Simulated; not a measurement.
**SrMnO3 (Pm-3m): equation of state**

Aim: the bulk modulus of SrMnO3 (Pm-3m) from energies at several volumes around the relaxed one.

Method: DFT PBE, scalar-relativistic, plane waves, PAW.

Spin polarisation is switched off on purpose; where the compound carries moments, volume, stiffness and gap are then not the real material's.

## 1. The structure to begin with

It takes space group Pm-3m (No. 221, cubic). The conventional cell has a = 3.797 Å, b = 3.797 Å, c = 3.797 Å, α = 90.00°, β = 90.00°, γ = 90.00°. Sr (site symmetry m-3m) is surrounded by 12 O at 2.68 Å. Around Mn (site symmetry m-3m) lie 6 O at 1.90 Å. Around O (site symmetry 4/mmm) lie 2 Mn at 1.90 Å and 4 Sr at 2.68 Å.

Coordinates:

```xyz
5
Lattice="3.7969 0.0000 0.0000 0.0000 3.7969 0.0000 0.0000 0.0000 3.7969" Properties=species:S:1:pos:R:3 pbc="T T T"
Sr    1.8985    1.8985    1.8985
Mn    0.0000    0.0000    0.0000
O     1.8985    0.0000    0.0000
O     0.0000    1.8985    0.0000
O     0.0000    0.0000    1.8985
```

An earlier run at PBE left this cell at 10.948 Å³/atom and 0.00 GPa (8×8×8 mesh).

Volume factors to run: 0.980, 1.020, 0.960, 1.040.

## 2. Volume × 0.980

Input file input.yaml:

```yaml
crystal:
  lattice:
    - [3.7714368491, 0.0, 0.0]
    - [0.0, 3.7714368491, 0.0]
    - [0.0, 0.0, 3.7714368491]
  atoms:
    - { symbol: Sr, position: [0.5, 0.5, 0.5] }
    - { symbol: Mn, position: [0.0, 0.0, 0.0] }
    - { symbol: O, position: [0.5, 0.0, 0.0] }
    - { symbol: O, position: [0.0, 0.5, 0.0] }
    - { symbol: O, position: [0.0, 0.0, 0.5] }
basis:
  ecutwfc: 420
  ecutrho_ratio: 4
kpoints:
  mp_grid: { grid: [8, 8, 8] }
hamiltonian:
  xc: pbe
scf:
  occupations: { method: gaussian, width: 0.05 }
output:
  forces: true
  stress: true
  eigenvalues: true
```

The run is started by

```
dft run input.yaml --threads 1 --pin off --max-ram 2560MiB --backend cpu --events-out ev --progress --plain --runs-dir out
```

Output:

```text
Warning: RAYON_NUM_THREADS=1 ignored (pool sized by the plan → 1); use --threads N
Engine: dft, x86_64-unknown-linux-gnu
Pseudopotentials: kind: paw
Pseudopotential: Sr, paw, valence charge 10, recommended cutoff 420 eV (normal), Sr.paw
Pseudopotential: Mn, paw, valence charge 15, recommended cutoff 420 eV (normal), Mn.paw
Pseudopotential: O, paw, valence charge 6, recommended cutoff 420 eV (normal), O.paw
Functional definition: PBE
  parameter kappa = 0.804
  parameter beta = 0.06672455060314922
  exchange = pbe_x(kappa = kappa, mu = beta*pi^2/3)
  correlation = pbe_c(beta = beta)
Crystal: 5 atoms, lattice volume = 53.644 Å³
Basis set: ecut = 420 eV, 1021 PW (Γ), exchange–correlation on 54×54×54 points (8 copies of the dense FFT grid, shifted against one another)
Bands: 27, of which v1, the nominal top of the filled ones, is band 22 counted from 1 (21 counted from 0)
Symmetry: 48 space group operations
Space group: Pm-3m (ITA 221), of the structure as read, at distance tolerance 3.8e-5 Å
k-points: 35 of 512
Non-local potential: Sr, projectors of the file, l = 0: 3, l = 1: 2, l = 2: 2
Non-local potential: Mn, projectors of the file, l = 0: 3, l = 1: 2, l = 2: 3, l = 3: 1
Non-local potential: O, projectors of the file, l = 0: 2, l = 1: 2, l = 2: 1
PAW form: soft (Blöchl's): semilocal exchange-correlation on the pseudo side does not see the compensation charge
PAW one-centre angular grid: Sr, 110 points (default); XC on 64 Gauss nodes
PAW one-centre angular grid: Mn, 590 points (default); XC on 64 Gauss nodes
PAW one-centre angular grid: O, 110 points (default); XC on 64 Gauss nodes
Initial density: superposition of atomic densities (neutral atoms: chi_scale 0, normalization atom), corrected by the library's trained network
Initial wavefunctions: pseudopotential atomic-orbital guess
Functional: x = pbe(κ = 0.804, μ = 0.2195149727645171), c = pbe(β = 0.06672455060314922)
SCF iter   1: F=—  HF=-9148.216169 eV  |F-HF|=—  |Δ(HF+E_count)|=         —  Δρ=6.03e-3  dr2=1.69e-2  ethr=1.77e-3  ⟨swp⟩=6.7  Hψ=4330  notcnv=0
preconditioner: auto → Kerker (q_TF=auto, 2.630 Å⁻¹)  [metal: Δε(μ)=0.012 eV  Ē_g=11.864 eV  σ=0.050 eV  W_gap=0.13  n_scr=18 (ndim 8)  ℏωp=29.1 eV  f_vac=0.000  D(μ)=13.20/eV (n_scr^D=256)]
SCF iter   2: F=—  HF=-9148.218627 eV  |F-HF|=—  |Δ(HF+E_count)|=   2.46e-3  Δρ=3.21e-3  dr2=4.62e-3  ethr=3.93e-5  ⟨swp⟩=2.1  Hψ=1700  notcnv=0
SCF iter   3: F=—  HF=-9148.218335 eV  |F-HF|=—  |Δ(HF+E_count)|=   2.91e-4  Δρ=8.27e-4  dr2=1.98e-4  ethr=1.07e-5  ⟨swp⟩=2.7  Hψ=1522  notcnv=0
SCF iter   4: F=—  HF=-9148.218282 eV  |F-HF|=—  |Δ(HF+E_count)|=   5.37e-5  Δρ=2.25e-4  dr2=1.23e-5  ethr=4.60e-7  ⟨swp⟩=2.1  Hψ=1410  notcnv=0
SCF iter   5: F=—  HF=-9148.218883 eV  |F-HF|=—  |Δ(HF+E_count)|=   6.02e-4  Δρ=5.25e-5  dr2=4.76e-7  ethr=2.86e-8  ⟨swp⟩=2.1  Hψ=1544  notcnv=0
SCF iter   6: F=-9148.218883 eV  HF=-9148.218883 eV  |F-HF|=1.08e-8  |Δ(HF+E_count)|=   2.18e-7  Δρ=1.00e-5  dr2=3.46e-8  ethr=2.33e-10  ⟨swp⟩=6.8  Hψ=4491  notcnv=0
SCF 1 converged in 6 iterations: F = -9148.218883 eV  dr2 = 3.46e-8
SCF converged after 6 iterations
Free energy (F): -9148.218883 eV
Harris-Foulkes:  -9148.218883 eV  (|F-HF|=1.08e-8)
Internal energy: -9148.202460 eV  (E = F + TS)
E sigma→0 (E₀):  -9148.210672 eV
Entropy (-TS):   -0.016423 eV (-3.285 meV/atom)
Fermi energy:    12.407998 eV
--- Per-component energies (eV) ---
  E_band       = -272.580242
  E_kinetic    = 1079.466224
  E_local      = -3677.841600  (includes V_loc(G=0)·N_el)
  E_nonlocal   = 580.755158
  E_hartree    = 1387.015748
  E_xc         = -511.664502
  E_vxc        = -594.656422  (∫ρ·V_xc dr)
  E_paw        = -4461.872708  (= ΣΔE_a)
  E_vpaw       = -434.347068  (= ΣTr[D̂ρ^β])
  E_aug_tail   = 0.007401  (compensation charges beyond the density's cutoff)
  E_ewald      = -3544.068182
  E_smearing   = -0.016423  (= −TS)
  E_closure    = 0.000000  (closes the sum)
  Σ components = -9148.218883   (vs F -9148.218883, Δ=0.00e0)
--- Forces (eV/Å), atoms counted from 1 ---
  atom   1  Sr    -0.00000000     0.00000000     0.00000000
  atom   2  Mn     0.00000000     0.00000000     0.00000000
  atom   3  O      0.00000000    -0.00000000    -0.00000000
  atom   4  O      0.00000000     0.00000000    -0.00000000
  atom   5  O      0.00000000    -0.00000000     0.00000000
  max |Σ_I F_I| component: 1.66e-29 eV/Å
--- Stress (GPa, compression-positive) ---
        3.725676      -0.000000      -0.000000
       -0.000000       3.725676       0.000000
        0.000000       0.000000       3.725676
  P = ⅓ Tr σ = 3.7257 GPa (37.257 kbar)
--- Band table (eV; the first three rows and the last of 35) ---
  k-point 0: bands = ["-68.1865", "-36.9197", "-36.9197", "-36.9197", "-21.1396", "-7.0904", "-5.5892", "-5.5892", "-3.1690", "-3.1690", "-3.1690", "7.3507", "7.3507", "7.3507", "9.7918", "9.7918", "9.7918", "10.6465", "10.6465", "10.6465", "10.6581", "10.6581", "10.6581", "12.4268", "12.4268", "16.8812", "16.8812"]
  k-point 1: bands = ["-68.1865", "-36.9207", "-36.9196", "-36.9196", "-21.1336", "-7.0892", "-5.6467", "-5.5818", "-3.1565", "-3.1565", "-3.0501", "7.0951", "7.3440", "7.3440", "9.3860", "9.3860", "9.6375", "10.0754", "10.4000", "10.4000", "10.6677", "11.2828", "11.2828", "12.4300", "13.0385", "17.1658", "17.1861"]
  k-point 2: bands = ["-68.1864", "-36.9233", "-36.9194", "-36.9194", "-21.1192", "-7.1146", "-5.7179", "-5.5636", "-3.1262", "-3.1262", "-2.7992", "6.5196", "7.3304", "7.3304", "8.7863", "8.7863", "9.2477", "9.3015", "10.2560", "10.2560", "10.6909", "11.9668", "11.9668", "12.4357", "13.9443", "17.9169", "17.9297"]
  k-point 34: bands = ["-68.1863", "-36.9257", "-36.9257", "-36.9257", "-21.0356", "-5.6508", "-5.6508", "-5.6508", "-3.5453", "-3.5453", "-3.5453", "4.9744", "6.0844", "6.0844", "6.9689", "6.9689", "6.9689", "11.0776", "11.0776", "11.0776", "12.9783", "12.9783", "12.9783", "16.8023", "16.8023", "18.6864", "18.6864"]
```

It took 1.3 s on 1 thread of AMD EPYC 9R45 (Zen 5), shared host; peak memory 0.37 GiB.

Read off: volume 10.729 Å³/atom, pressure 3.73 GPa, a metal on this mesh.

## 3. Volume × 1.020

input.yaml, as its differences from that of step 2:

```diff
@@ -2,5 +2,5 @@
   lattice:
-    - [3.7714368491, 0.0, 0.0]
-    - [0.0, 3.7714368491, 0.0]
-    - [0.0, 0.0, 3.7714368491]
+    - [3.8220662039, 0.0, 0.0]
+    - [0.0, 3.8220662039, 0.0]
+    - [0.0, 0.0, 3.8220662039]
   atoms:
```

The run is started by

```
dft run input.yaml --threads 1 --pin off --max-ram 2560MiB --backend cpu --events-out ev --progress --plain --runs-dir out
```

Output:

```text
Warning: RAYON_NUM_THREADS=1 ignored (pool sized by the plan → 1); use --threads N
[... 10 set-up lines as earlier in the session ...]
Crystal: 5 atoms, lattice volume = 55.833 Å³
Basis set: ecut = 420 eV, 1045 PW (Γ), exchange–correlation on 54×54×54 points (8 copies of the dense FFT grid, shifted against one another)
Bands: 27, of which v1, the nominal top of the filled ones, is band 22 counted from 1 (21 counted from 0)
[... 2 set-up lines as earlier in the session ...]
k-points: 35 of 512
[... 10 set-up lines as earlier in the session ...]
SCF iter   1: F=—  HF=-9148.218460 eV  |F-HF|=—  |Δ(HF+E_count)|=         —  Δρ=7.31e-3  dr2=3.04e-2  ethr=1.77e-3  ⟨swp⟩=6.7  Hψ=4277  notcnv=0
preconditioner: auto → Kerker (q_TF=auto, 2.612 Å⁻¹)  [metal: Δε(μ)=0.012 eV  Ē_g=11.631 eV  σ=0.050 eV  W_gap=0.14  n_scr=18 (ndim 8)  ℏωp=28.5 eV  f_vac=0.001  D(μ)=13.02/eV (n_scr^D=250)]
SCF iter   2: F=—  HF=-9148.219880 eV  |F-HF|=—  |Δ(HF+E_count)|=   1.42e-3  Δρ=3.70e-3  dr2=8.13e-3  ethr=7.07e-5  ⟨swp⟩=2.1  Hψ=1560  notcnv=0
SCF iter   3: F=—  HF=-9148.219282 eV  |F-HF|=—  |Δ(HF+E_count)|=   5.98e-4  Δρ=8.08e-4  dr2=2.29e-4  ethr=1.89e-5  ⟨swp⟩=1.4  Hψ=1159  notcnv=0
SCF iter   4: F=—  HF=-9148.219232 eV  |F-HF|=—  |Δ(HF+E_count)|=   5.02e-5  Δρ=2.52e-4  dr2=1.49e-5  ethr=5.32e-7  ⟨swp⟩=2.1  Hψ=1459  notcnv=0
SCF iter   5: F=—  HF=-9148.219821 eV  |F-HF|=—  |Δ(HF+E_count)|=   5.89e-4  Δρ=5.37e-5  dr2=7.80e-7  ethr=3.46e-8  ⟨swp⟩=2.0  Hψ=1564  notcnv=0
SCF iter   6: F=-9148.219821 eV  HF=-9148.219821 eV  |F-HF|=3.18e-8  |Δ(HF+E_count)|=   6.81e-8  Δρ=1.17e-5  dr2=8.57e-8  ethr=2.33e-10  ⟨swp⟩=6.7  Hψ=4499  notcnv=0
SCF 1 converged in 6 iterations: F = -9148.219821 eV  dr2 = 8.57e-8
SCF converged after 6 iterations
Free energy (F): -9148.219821 eV
Harris-Foulkes:  -9148.219821 eV  (|F-HF|=3.18e-8)
Internal energy: -9148.202853 eV  (E = F + TS)
E sigma→0 (E₀):  -9148.211337 eV
Entropy (-TS):   -0.016968 eV (-3.394 meV/atom)
Fermi energy:    11.706274 eV
--- Per-component energies (eV) ---
  E_band       = -297.499658
  E_kinetic    = 1075.153810
  E_local      = -3743.725102  (includes V_loc(G=0)·N_el)
  E_nonlocal   = 580.813972
  E_hartree    = 1408.808850
  E_xc         = -510.353507
  E_vxc        = -592.849204  (∫ρ·V_xc dr)
  E_paw        = -4461.786847  (= ΣΔE_a)
  E_vpaw       = -434.517509  (= ΣTr[D̂ρ^β])
  E_aug_tail   = 0.007325  (compensation charges beyond the density's cutoff)
  E_ewald      = -3497.121353
  E_smearing   = -0.016968  (= −TS)
  E_closure    = 0.000000  (closes the sum)
  Σ components = -9148.219821   (vs F -9148.219821, Δ=0.00e0)
--- Forces (eV/Å), atoms counted from 1 ---
  atom   1  Sr    -0.00000000     0.00000000     0.00000000
  atom   2  Mn     0.00000000     0.00000000    -0.00000000
  atom   3  O      0.00000000    -0.00000000     0.00000000
  atom   4  O      0.00000000    -0.00000000     0.00000000
  atom   5  O      0.00000000     0.00000000     0.00000000
  max |Σ_I F_I| component: 1.64e-29 eV/Å
--- Stress (GPa, compression-positive) ---
       -3.336330      -0.000000       0.000000
        0.000000      -3.336330       0.000000
        0.000000       0.000000      -3.336330
  P = ⅓ Tr σ = -3.3363 GPa (-33.363 kbar)
--- Band table (eV; the first three rows and the last of 35) ---
  k-point 0: bands = ["-68.8242", "-37.5480", "-37.5480", "-37.5480", "-21.8762", "-7.5144", "-6.0806", "-6.0806", "-3.8880", "-3.8880", "-3.8880", "6.8262", "6.8262", "6.8262", "9.2481", "9.2481", "9.2481", "10.0210", "10.0210", "10.0210", "10.0644", "10.0644", "10.0644", "11.6849", "11.6849", "16.2224", "16.2224"]
  k-point 1: bands = ["-68.8242", "-37.5489", "-37.5480", "-37.5480", "-21.8714", "-7.5112", "-6.1369", "-6.0740", "-3.8775", "-3.8775", "-3.7800", "6.5858", "6.8232", "6.8232", "8.8593", "8.8593", "9.1036", "9.4696", "9.7949", "9.7949", "10.0731", "10.6492", "10.6492", "11.6870", "12.2698", "16.4929", "16.5102"]
  k-point 2: bands = ["-68.8242", "-37.5510", "-37.5478", "-37.5478", "-21.8598", "-7.5279", "-6.2122", "-6.0579", "-3.8520", "-3.8520", "-3.5530", "6.0467", "6.8223", "6.8223", "8.2818", "8.2818", "8.6743", "8.7903", "9.6608", "9.6608", "10.0940", "11.2955", "11.2955", "11.6911", "13.1266", "17.2010", "17.2132"]
  k-point 34: bands = ["-68.8242", "-37.5530", "-37.5530", "-37.5530", "-21.7912", "-6.1619", "-6.1619", "-6.1619", "-4.2117", "-4.2117", "-4.2117", "4.5315", "5.6698", "5.6698", "6.4747", "6.4747", "6.4747", "10.4609", "10.4609", "10.4609", "12.2374", "12.2374", "12.2374", "15.8744", "15.8744", "17.8949", "17.8949"]
```

Run time: 1.4 s. Hardware: 1 thread of AMD EPYC 9R45 (Zen 5), shared host; peak memory 0.37 GiB.

Result: volume 11.167 Å³/atom, pressure -3.34 GPa, metallic.

## 4. Scaling the volume by 0.960

input.yaml, as its differences from that of step 3:

```diff
@@ -2,5 +2,5 @@
   lattice:
-    - [3.8220662039, 0.0, 0.0]
-    - [0.0, 3.8220662039, 0.0]
-    - [0.0, 0.0, 3.8220662039]
+    - [3.7456042791, 0.0, 0.0]
+    - [0.0, 3.7456042791, 0.0]
+    - [0.0, 0.0, 3.7456042791]
   atoms:
```

The run is started by

```
dft run input.yaml --threads 1 --pin off --max-ram 2560MiB --backend cpu --events-out ev --progress --plain --runs-dir out
```

Output:

```text
Warning: RAYON_NUM_THREADS=1 ignored (pool sized by the plan → 1); use --threads N
[... 10 set-up lines as earlier in the session ...]
Crystal: 5 atoms, lattice volume = 52.549 Å³
Basis set: ecut = 420 eV, 1021 PW (Γ), exchange–correlation on 54×54×54 points (8 copies of the dense FFT grid, shifted against one another)
Bands: 27, of which v1, the nominal top of the filled ones, is band 22 counted from 1 (21 counted from 0)
[... 1 set-up line as earlier in the session ...]
Space group: Pm-3m (ITA 221), of the structure as read, at distance tolerance 3.7e-5 Å
k-points: 35 of 512
[... 10 set-up lines as earlier in the session ...]
SCF iter   1: F=—  HF=-9148.175887 eV  |F-HF|=—  |Δ(HF+E_count)|=         —  Δρ=5.57e-3  dr2=1.17e-2  ethr=1.77e-3  ⟨swp⟩=6.7  Hψ=4322  notcnv=0
preconditioner: auto → Kerker (q_TF=auto, 2.639 Å⁻¹)  [metal: Δε(μ)=0.014 eV  Ē_g=11.991 eV  σ=0.050 eV  W_gap=0.16  n_scr=18 (ndim 8)  ℏωp=29.4 eV  f_vac=0.000  D(μ)=12.66/eV (n_scr^D=250)]
SCF iter   2: F=—  HF=-9148.179035 eV  |F-HF|=—  |Δ(HF+E_count)|=   3.15e-3  Δρ=2.96e-3  dr2=3.22e-3  ethr=2.71e-5  ⟨swp⟩=2.1  Hψ=1798  notcnv=0
SCF iter   3: F=—  HF=-9148.178849 eV  |F-HF|=—  |Δ(HF+E_count)|=   1.86e-4  Δρ=8.06e-4  dr2=1.74e-4  ethr=7.48e-6  ⟨swp⟩=2.1  Hψ=1294  notcnv=0
SCF iter   4: F=—  HF=-9148.178795 eV  |F-HF|=—  |Δ(HF+E_count)|=   5.40e-5  Δρ=2.03e-4  dr2=9.50e-6  ethr=4.05e-7  ⟨swp⟩=2.0  Hψ=1514  notcnv=0
SCF iter   5: F=—  HF=-9148.179387 eV  |F-HF|=—  |Δ(HF+E_count)|=   5.93e-4  Δρ=4.52e-5  dr2=2.85e-7  ethr=2.21e-8  ⟨swp⟩=2.0  Hψ=1679  notcnv=0
SCF iter   6: F=-9148.179388 eV  HF=-9148.179388 eV  |F-HF|=7.56e-9  |Δ(HF+E_count)|=   2.50e-7  Δρ=9.72e-6  dr2=2.55e-8  ethr=2.33e-10  ⟨swp⟩=7.0  Hψ=4430  notcnv=0
SCF 1 converged in 6 iterations: F = -9148.179388 eV  dr2 = 2.55e-8
SCF converged after 6 iterations
Free energy (F): -9148.179388 eV
Harris-Foulkes:  -9148.179388 eV  (|F-HF|=7.56e-9)
Internal energy: -9148.163714 eV  (E = F + TS)
E sigma→0 (E₀):  -9148.171551 eV
Entropy (-TS):   -0.015674 eV (-3.135 meV/atom)
Fermi energy:    12.782523 eV
--- Per-component energies (eV) ---
  E_band       = -259.333288
  E_kinetic    = 1081.810557
  E_local      = -3643.854897  (includes V_loc(G=0)·N_el)
  E_nonlocal   = 580.767653
  E_hartree    = 1375.915581
  E_xc         = -512.365184
  E_vxc        = -595.621425  (∫ρ·V_xc dr)
  E_paw        = -4461.933998  (= ΣΔE_a)
  E_vpaw       = -434.282019  (= ΣTr[D̂ρ^β])
  E_aug_tail   = 0.007378  (compensation charges beyond the density's cutoff)
  E_ewald      = -3568.510804
  E_smearing   = -0.015674  (= −TS)
  E_closure    = -0.000000  (closes the sum)
  Σ components = -9148.179388   (vs F -9148.179388, Δ=0.00e0)
--- Forces (eV/Å), atoms counted from 1 ---
  atom   1  Sr    -0.00000000     0.00000000     0.00000000
  atom   2  Mn     0.00000000     0.00000000    -0.00000000
  atom   3  O      0.00000000    -0.00000000    -0.00000000
  atom   4  O      0.00000000     0.00000000    -0.00000000
  atom   5  O      0.00000000     0.00000000     0.00000000
  max |Σ_I F_I| component: 2.79e-29 eV/Å
--- Stress (GPa, compression-positive) ---
        7.913366      -0.000000       0.000000
       -0.000000       7.913366       0.000000
       -0.000000       0.000000       7.913366
  P = ⅓ Tr σ = 7.9134 GPa (79.134 kbar)
--- Band table (eV; the first three rows and the last of 35) ---
  k-point 0: bands = ["-67.8439", "-36.5827", "-36.5827", "-36.5827", "-20.7541", "-6.8636", "-5.3292", "-5.3292", "-2.7929", "-2.7929", "-2.7929", "7.6331", "7.6331", "7.6331", "10.0799", "10.0799", "10.0799", "10.9756", "10.9756", "10.9756", "10.9791", "10.9791", "10.9791", "12.8250", "12.8250", "17.2291", "17.2291"]
  k-point 1: bands = ["-67.8438", "-36.5838", "-36.5826", "-36.5826", "-20.7474", "-6.8638", "-5.3872", "-5.3213", "-2.7794", "-2.7794", "-2.6678", "7.3695", "7.6239", "7.6239", "9.6651", "9.6651", "9.9207", "10.3985", "10.7221", "10.7221", "10.9856", "11.6208", "11.6208", "12.8288", "13.4506", "17.5210", "17.5431"]
  k-point 2: bands = ["-67.8438", "-36.5867", "-36.5824", "-36.5824", "-20.7314", "-6.8949", "-5.4557", "-5.3020", "-2.7463", "-2.7463", "-2.4030", "6.7736", "7.6032", "7.6032", "9.0545", "9.0545", "9.5535", "9.5718", "10.5727", "10.5727", "11.0102", "12.3252", "12.3252", "12.8356", "14.3823", "18.2950", "18.3072"]
  k-point 34: bands = ["-67.8437", "-36.5893", "-36.5893", "-36.5893", "-20.6388", "-5.3787", "-5.3787", "-5.3787", "-3.1994", "-3.1994", "-3.1994", "5.2126", "6.3064", "6.3064", "7.2355", "7.2355", "7.2355", "11.4046", "11.4046", "11.4046", "13.3750", "13.3750", "13.3750", "17.2987", "17.2987", "19.1051", "19.1051"]
```

Wall time 1.2 s (1 thread of AMD EPYC 9R45 (Zen 5), shared host); peak memory 0.37 GiB.

Read off: volume 10.510 Å³/atom, pressure 7.91 GPa, metallic.

[end of part 1 of 2]
